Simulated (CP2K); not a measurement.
**singlet CH4FOSi+ at 4 levels**

Aim: a comparison of 4 runs (B3LYP/6-31G*, PBE0/TZV2P-MOLOPT-PBE0-GTH, PM3, GFN1-xTB) of singlet CH4FOSi+. 

The calculation is run with CP2K 2026.2.

**1. The structure to begin with**

The species is CH4FOSi+ (8 atoms), meant as a singlet with charge +1. SMILES of the parent species: `[CH2][SiH](O)F`. Geometry: relaxed at PBE0-D4/def2-TZVP. This is one conformer, not always the lowest. That shape belongs to the parent species and isn't relaxed for this state.

Bond lengths: C1–Si2 1.832 Å, Si2–O3 1.633 Å, Si2–F4 1.599 Å, C1–H5 1.086 Å, C1–H6 1.086 Å, Si2–H7 1.476 Å, O3–H8 0.958 Å. Angles: C1–Si2–O3 112.6°, C1–Si2–F4 106.6°, O3–Si2–F4 110.7°, C1–Si2–H7 114.2°, O3–Si2–H7 105.1°, F4–Si2–H7 107.6°, Si2–C1–H5 122.7°, Si2–C1–H6 122.3°, Si2–O3–H8 118.2°, H5–C1–H6 114.9°.

**2. A single-point energy at B3LYP/6-31G(d) (spherical functions) (run 1)**

The input, molecule.xyz:

```xyz
8

C     -1.137900     0.500400     0.212700
Si     0.368300    -0.275300    -0.483200
O      1.355200    -0.875000     0.671700
F      1.114500     0.855100    -1.332300
H     -1.496300     1.474500    -0.105100
H     -1.767700    -0.003400     0.939800
H      0.102300    -1.410300    -1.389200
H      1.553900    -0.323300     1.429800
```

The input, run.inp:

```
&GLOBAL
  PROJECT_NAME run
  RUN_TYPE ENERGY
  PRINT_LEVEL MEDIUM
&END GLOBAL

&FORCE_EVAL
  METHOD QUICKSTEP
  &DFT
    BASIS_SET_FILE_NAME ./6_31gs.basis
    POTENTIAL_FILE_NAME POTENTIAL
    CHARGE 1
    MULTIPLICITY 1
    &QS
      METHOD GAPW
      EPS_DEFAULT 1.0E-10
    &END QS
    ! real-space grids
    &MGRID
      CUTOFF 280
      REL_CUTOFF 50
      NGRIDS 4
    &END MGRID
    &POISSON
      PERIODIC NONE
      POISSON_SOLVER MULTIPOLE
    &END POISSON
    ! SCF settings
    &SCF
      SCF_GUESS ATOMIC
      EPS_SCF 1.0E-07
      MAX_SCF 100
      ADDED_MOS 3
      &DIAGONALIZATION
        ALGORITHM STANDARD
      &END DIAGONALIZATION
      &MIXING
        METHOD DIRECT_P_MIXING
        ALPHA 0.4
      &END MIXING
    &END SCF
    ! exchange and correlation
    &XC
      &XC_FUNCTIONAL
        &HYB_GGA_XC_B3LYP
        &END HYB_GGA_XC_B3LYP
      &END XC_FUNCTIONAL
      &HF
        FRACTION 0.2
        &SCREENING
          EPS_SCHWARZ 1.0E-10
          SCREEN_ON_INITIAL_P F
        &END SCREENING
        &INTERACTION_POTENTIAL
          POTENTIAL_TYPE COULOMB
        &END INTERACTION_POTENTIAL
        &MEMORY
          MAX_MEMORY 1050
        &END MEMORY
      &END HF
    &END XC
    &PRINT
      &MOMENTS
        PERIODIC F
        REFERENCE COM
        MAX_MOMENT 1
      &END MOMENTS
      &MO ON
        ENERGIES T
        OCCUPATION_NUMBERS T
        NDIGITS 6
        &EACH
          QS_SCF 0
        &END EACH
        ADD_LAST NUMERIC
      &END MO
      &LOWDIN ON
      &END LOWDIN
      &HIRSHFELD OFF
      &END HIRSHFELD
    &END PRINT
  &END DFT
  &SUBSYS
    &CELL
      ABC [angstrom] 10.3 9.9 9.8
      PERIODIC NONE
    &END CELL
    &TOPOLOGY
      COORD_FILE_NAME molecule.xyz
      COORD_FILE_FORMAT XYZ
      &CENTER_COORDINATES
      &END CENTER_COORDINATES
    &END TOPOLOGY
    &KIND C
      BASIS_SET 6-31Gs
      POTENTIAL ALL
      LEBEDEV_GRID 194
      RADIAL_GRID 100
    &END KIND
    &KIND Si
      BASIS_SET 6-31Gs
      POTENTIAL ALL
      LEBEDEV_GRID 194
      RADIAL_GRID 100
    &END KIND
    &KIND O
      BASIS_SET 6-31Gs
      POTENTIAL ALL
      LEBEDEV_GRID 194
      RADIAL_GRID 100
    &END KIND
    &KIND F
      BASIS_SET 6-31Gs
      POTENTIAL ALL
      LEBEDEV_GRID 194
      RADIAL_GRID 100
    &END KIND
    &KIND H
      BASIS_SET 6-31Gs
      POTENTIAL ALL
      LEBEDEV_GRID 194
      RADIAL_GRID 100
    &END KIND
  &END SUBSYS
&END FORCE_EVAL
```

Launch:

```bash
$ OMP_NUM_THREADS=1 cp2k.psmp -i run.inp > run.out 2>&1
```

Standard output:

```text
CP2K| version string:                                       CP2K version 2026.2
[...]
 GLOBAL| Method name                                                        CP2K
[...]
 GLOBAL| Run type                                                         ENERGY
[...]
 DFT| Spin restricted Kohn-Sham (RKS) calculation                            RKS
 DFT| Multiplicity                                                             1
[...]
 DFT| Charge                                                                   1
[...]
 FUNCTIONAL| HYB_GGA_XC_B3LYP:
[...]
 QS| Method:                                                                GAPW
[...]
 QS| Density cutoff [a.u.]:                                                140.0
[...]
 QS| Relative density cutoff [a.u.]:                                        25.0
[...]
                             - Atoms:                                          8
[...]
                             - Spherical basis functions:                     68
[...]
 Number of electrons:                                                         40
[...]
     1 P_Mix/Diag. 0.40E+00    4.3     0.49813433      -498.1343991128 -4.98E+02
[...]
    20 DIIS/Diag.  0.95E-07    1.1     0.00000003      -504.7520622421  6.25E-13
  *** SCF run converged in    20 steps ***
[...]
  Overlap energy of the core charge distribution:               0.00000214213394
  Self energy of the core charge distribution:               -337.88855961192303
  Core Hamiltonian energy:                                   -178.38812938357864
  Hartree energy:                                              89.06973853339268
  Exchange-correlation energy:                                -12.95501244242680
  Hartree-Fock Exchange energy:                                -9.00953621298618
[...]
 ENERGY| Total FORCE_EVAL ( QS ) energy [hartree]           -504.752062242101260
[...]
```

Wall time 26 s (1 thread of Arm Neoverse V2, shared host); peak memory 0.56 GiB.

**3. A single-point energy at PBE0/TZV2P-MOLOPT-PBE0-GTH (core potential) (run 2)**

The input, qs.inp:

```
&FORCE_EVAL
 METHOD QS
 &DFT
  BASIS_SET_FILE_NAME BASIS_MOLOPT_UZH
  BASIS_SET_FILE_NAME BASIS_ADMM_UZH
  POTENTIAL_FILE_NAME POTENTIAL_UZH
  CHARGE 1
  # Quickstep
  &QS
   METHOD GPW
   EPS_DEFAULT 1.0E-10
  &END QS
  &MGRID
   CUTOFF 400
   REL_CUTOFF 50
   NGRIDS 4
  &END MGRID
  # isolated system
  &POISSON
   PERIODIC NONE
   POISSON_SOLVER MULTIPOLE
  &END POISSON
  &SCF
   SCF_GUESS ATOMIC
   EPS_SCF 1.0E-06
   MAX_SCF 100
   ADDED_MOS 5
   &DIAGONALIZATION
    ALGORITHM STANDARD
   &END DIAGONALIZATION
   &MIXING
    METHOD DIRECT_P_MIXING
    ALPHA 0.4
   &END MIXING
  &END SCF
  &XC
   &XC_FUNCTIONAL
    &PBE
     SCALE_X 0.75
     SCALE_C 1.0
    &END PBE
   &END XC_FUNCTIONAL
   &HF
    FRACTION 0.25
    &SCREENING
     EPS_SCHWARZ 1.0E-09
    &END SCREENING
    &MEMORY
     MAX_MEMORY 1050
    &END MEMORY
   &END HF
  &END XC
  &AUXILIARY_DENSITY_MATRIX_METHOD
   ADMM_TYPE ADMMS
   EXCH_CORRECTION_FUNC PBEX
  &END AUXILIARY_DENSITY_MATRIX_METHOD
  # extra output
  &PRINT
   &MOMENTS
    PERIODIC F
    REFERENCE COM
    MAX_MOMENT 1
   &END MOMENTS
   &MO ON
    ENERGIES T
    OCCUPATION_NUMBERS T
    NDIGITS 6
    &EACH
     QS_SCF 0
    &END EACH
    ADD_LAST NUMERIC
   &END MO
   &HIRSHFELD OFF
   &END HIRSHFELD
  &END PRINT
 &END DFT
 &SUBSYS
  &CELL
   ABC 10.3 9.9 9.8
   PERIODIC NONE
  &END CELL
  &COORD
   C     -1.137900     0.500400     0.212700
   Si     0.368300    -0.275300    -0.483200
   O      1.355200    -0.875000     0.671700
   F      1.114500     0.855100    -1.332300
   H     -1.496300     1.474500    -0.105100
   H     -1.767700    -0.003400     0.939800
   H      0.102300    -1.410300    -1.389200
   H      1.553900    -0.323300     1.429800
  &END COORD
  &TOPOLOGY
   &CENTER_COORDINATES
   &END CENTER_COORDINATES
  &END TOPOLOGY
  &KIND C
   BASIS_SET ORB TZV2P-MOLOPT-PBE0-GTH-q4
   BASIS_SET AUX_FIT admm-tzp-q4
   POTENTIAL GTH-PBE0-q4
  &END KIND
  &KIND Si
   BASIS_SET ORB TZV2P-MOLOPT-PBE0-GTH-q4
   BASIS_SET AUX_FIT admm-tzp-q4
   POTENTIAL GTH-PBE0-q4
  &END KIND
  &KIND O
   BASIS_SET ORB TZV2P-MOLOPT-PBE0-GTH-q6
   BASIS_SET AUX_FIT admm-tzp-q6
   POTENTIAL GTH-PBE0-q6
  &END KIND
  &KIND F
   BASIS_SET ORB TZV2P-MOLOPT-PBE0-GTH-q7
   BASIS_SET AUX_FIT admm-tzp-q7
   POTENTIAL GTH-PBE0-q7
  &END KIND
  &KIND H
   BASIS_SET ORB TZV2P-MOLOPT-PBE0-GTH-q1
   BASIS_SET AUX_FIT admm-tzp-q1
   POTENTIAL GTH-PBE0-q1
  &END KIND
 &END SUBSYS
&END FORCE_EVAL

&GLOBAL
 PROJECT_NAME qs
 RUN_TYPE ENERGY
 PRINT_LEVEL MEDIUM
&END GLOBAL
```

Launch:

```bash
$ OMP_NUM_THREADS=1 cp2k.psmp -i qs.inp > qs.out 2>&1
```

Standard output:

```text
CP2K| version string:                                       CP2K version 2026.2
[...]
 GLOBAL| Method name                                                        CP2K
[...]
 GLOBAL| Run type                                                         ENERGY
[...]
 DFT| Spin restricted Kohn-Sham (RKS) calculation                            RKS
 DFT| Multiplicity                                                             1
[...]
 DFT| Charge                                                                   1
[...]
 FUNCTIONAL| PBE:
 QS| Method:                                                                 GPW
[...]
 QS| Density cutoff [a.u.]:                                                200.0
[...]
 QS| Relative density cutoff [a.u.]:                                        25.0
[...]
                             - Atoms:                                          8
[...]
                             - Spherical basis functions:                    172
[...]
 Number of electrons:                                                         24
[...]
     1 P_Mix/Diag. 0.40E+00    3.7     1.91068756       -48.3372646757 -4.83E+01
[...]
  *** SCF run converged in    17 steps ***
[...]
  Overlap energy of the core charge distribution:               0.00000087289485
  Self energy of the core charge distribution:               -135.77534448650883
  Core Hamiltonian energy:                                     38.04523939945768
  Hartree energy:                                              58.07375001531874
  Exchange-correlation energy:                                 -9.40868246122440
  Hartree-Fock Exchange energy:                                -2.83403026888833
  Total energy:                                               -51.89906692895030
[...]
 ENERGY| Total FORCE_EVAL ( QS ) energy [hartree]            -51.899066928950297
[...]
```

Wall time 36 s (1 thread of Arm Neoverse V2, shared host); peak memory 0.91 GiB.

Run 3 isn't shown in full; the table further down has it.

**4. The energy at GFN1-xTB (run 4)**

The input, calc.inp:

```
&GLOBAL
  PROJECT calc
  RUN_TYPE ENERGY
  PRINT_LEVEL MEDIUM
&END GLOBAL

&FORCE_EVAL
  METHOD QUICKSTEP
  &DFT
    CHARGE 1
    &QS
      METHOD XTB
      EPS_DEFAULT 1.0E-10
      &XTB
        GFN_TYPE TBLITE
        &TBLITE
          METHOD GFN1
        &END TBLITE
        CHECK_ATOMIC_CHARGES F
      &END XTB
    &END QS
    &POISSON
      PERIODIC NONE
      POISSON_SOLVER ANALYTIC
    &END POISSON
    # SCF settings
    &SCF
      SCF_GUESS ATOMIC
      EPS_SCF 1.0E-06
      MAX_SCF 150
      ADDED_MOS 4
      &DIAGONALIZATION
        ALGORITHM STANDARD
      &END DIAGONALIZATION
      &MIXING
        METHOD DIRECT_P_MIXING
        ALPHA 0.4
      &END MIXING
      &SMEAR ON
        METHOD FERMI_DIRAC
        ELECTRONIC_TEMPERATURE [K] 300
      &END SMEAR
    &END SCF
    &PRINT
      &MOMENTS
        PERIODIC F
        REFERENCE COM
        MAX_MOMENT 1
      &END MOMENTS
      &MO ON
        ENERGIES T
        OCCUPATION_NUMBERS T
        NDIGITS 6
        &EACH
          QS_SCF 0
        &END EACH
        ADD_LAST NUMERIC
      &END MO
      &HIRSHFELD OFF
      &END HIRSHFELD
    &END PRINT
  &END DFT
  &SUBSYS
    &CELL
      ABC 15.3 14.9 14.8
      PERIODIC NONE
    &END CELL
    &COORD
      C     -1.137900     0.500400     0.212700
      Si     0.368300    -0.275300    -0.483200
      O      1.355200    -0.875000     0.671700
      F      1.114500     0.855100    -1.332300
      H     -1.496300     1.474500    -0.105100
      H     -1.767700    -0.003400     0.939800
      H      0.102300    -1.410300    -1.389200
      H      1.553900    -0.323300     1.429800
    &END COORD
    &TOPOLOGY
      &CENTER_COORDINATES
      &END CENTER_COORDINATES
    &END TOPOLOGY
  &END SUBSYS
&END FORCE_EVAL
```

Launch:

```bash
$ OMP_NUM_THREADS=1 cp2k.psmp calc.inp > calc.out
```

Standard output:

```text
CP2K| version string:                                       CP2K version 2026.2
[...]
 GLOBAL| Method name                                                        CP2K
[...]
 GLOBAL| Run type                                                         ENERGY
[...]
                             - Atoms:                                          8
[...]
                             - Spherical basis functions:                     29
[...]
 Number of electrons:                                                         24
[...]
  *** SCF run converged in    20 steps ***
[...]
  Fermi energy:                                                -0.67649374624693
[...]
 TB_DIPOLE| Moment [Debye]         -5.04280232       0.37552615       2.71056965
 TB_DIPOLE| Derivative [a.u.]       0.00000000       0.00000000       0.00000000
[...]
 ENERGY| Total FORCE_EVAL ( QS ) energy [hartree]            -15.519513777784820
[...]
```

Run time: 0.22 s. Hardware: 1 thread of Arm Neoverse V2, shared host.

**5. All runs side by side**

```csv
run,level,core potential,scheme,energy (Eh),HOMO energy (eV),LUMO energy (eV),HOMO–LUMO gap (eV),wall time
1,B3LYP/6-31G* (spherical functions),none,GAPW,-504.752062,-14.99,-12.42,2.57,26 s
2,PBE0/TZV2P-MOLOPT-PBE0-GTH (core potential),GTH-PBE0,GPW,-51.899067,-15.44,-12.22,3.22,36 s
3,PM3,–,–,-35.997657,–,–,–,0.4 s
4,GFN1-xTB,–,–,-15.519514,-18.74,-18.07,0.67,0.22 s
```

**6. Outcome**

| quantity | value |
| --- | --- |
| run 4: total energy | -15.51951 Eh |
| run 4: HOMO energy | -18.74 eV |
| run 4: LUMO energy | -18.07 eV |
| run 4: HOMO–LUMO gap | 0.67 eV |
| run 4: dispersion energy | -5.18 kJ/mol |

In words: Over runs 1, 2, 4 the HOMO–LUMO gap runs from 0.67 eV (GFN1-xTB) to 3.22 eV (PBE0/TZV2P-MOLOPT-PBE0-GTH). The two ends differ in method and basis and Hamiltonian and core potential. Totals of different functionals can't be ranked against each other. Some runs of one species differ in core potentials or relativity; totals across that change don't compare. Force-field and semi-empirical energies have zeros of their own, so their totals don't compare. All runs together took 62 s, the longest 36 s.
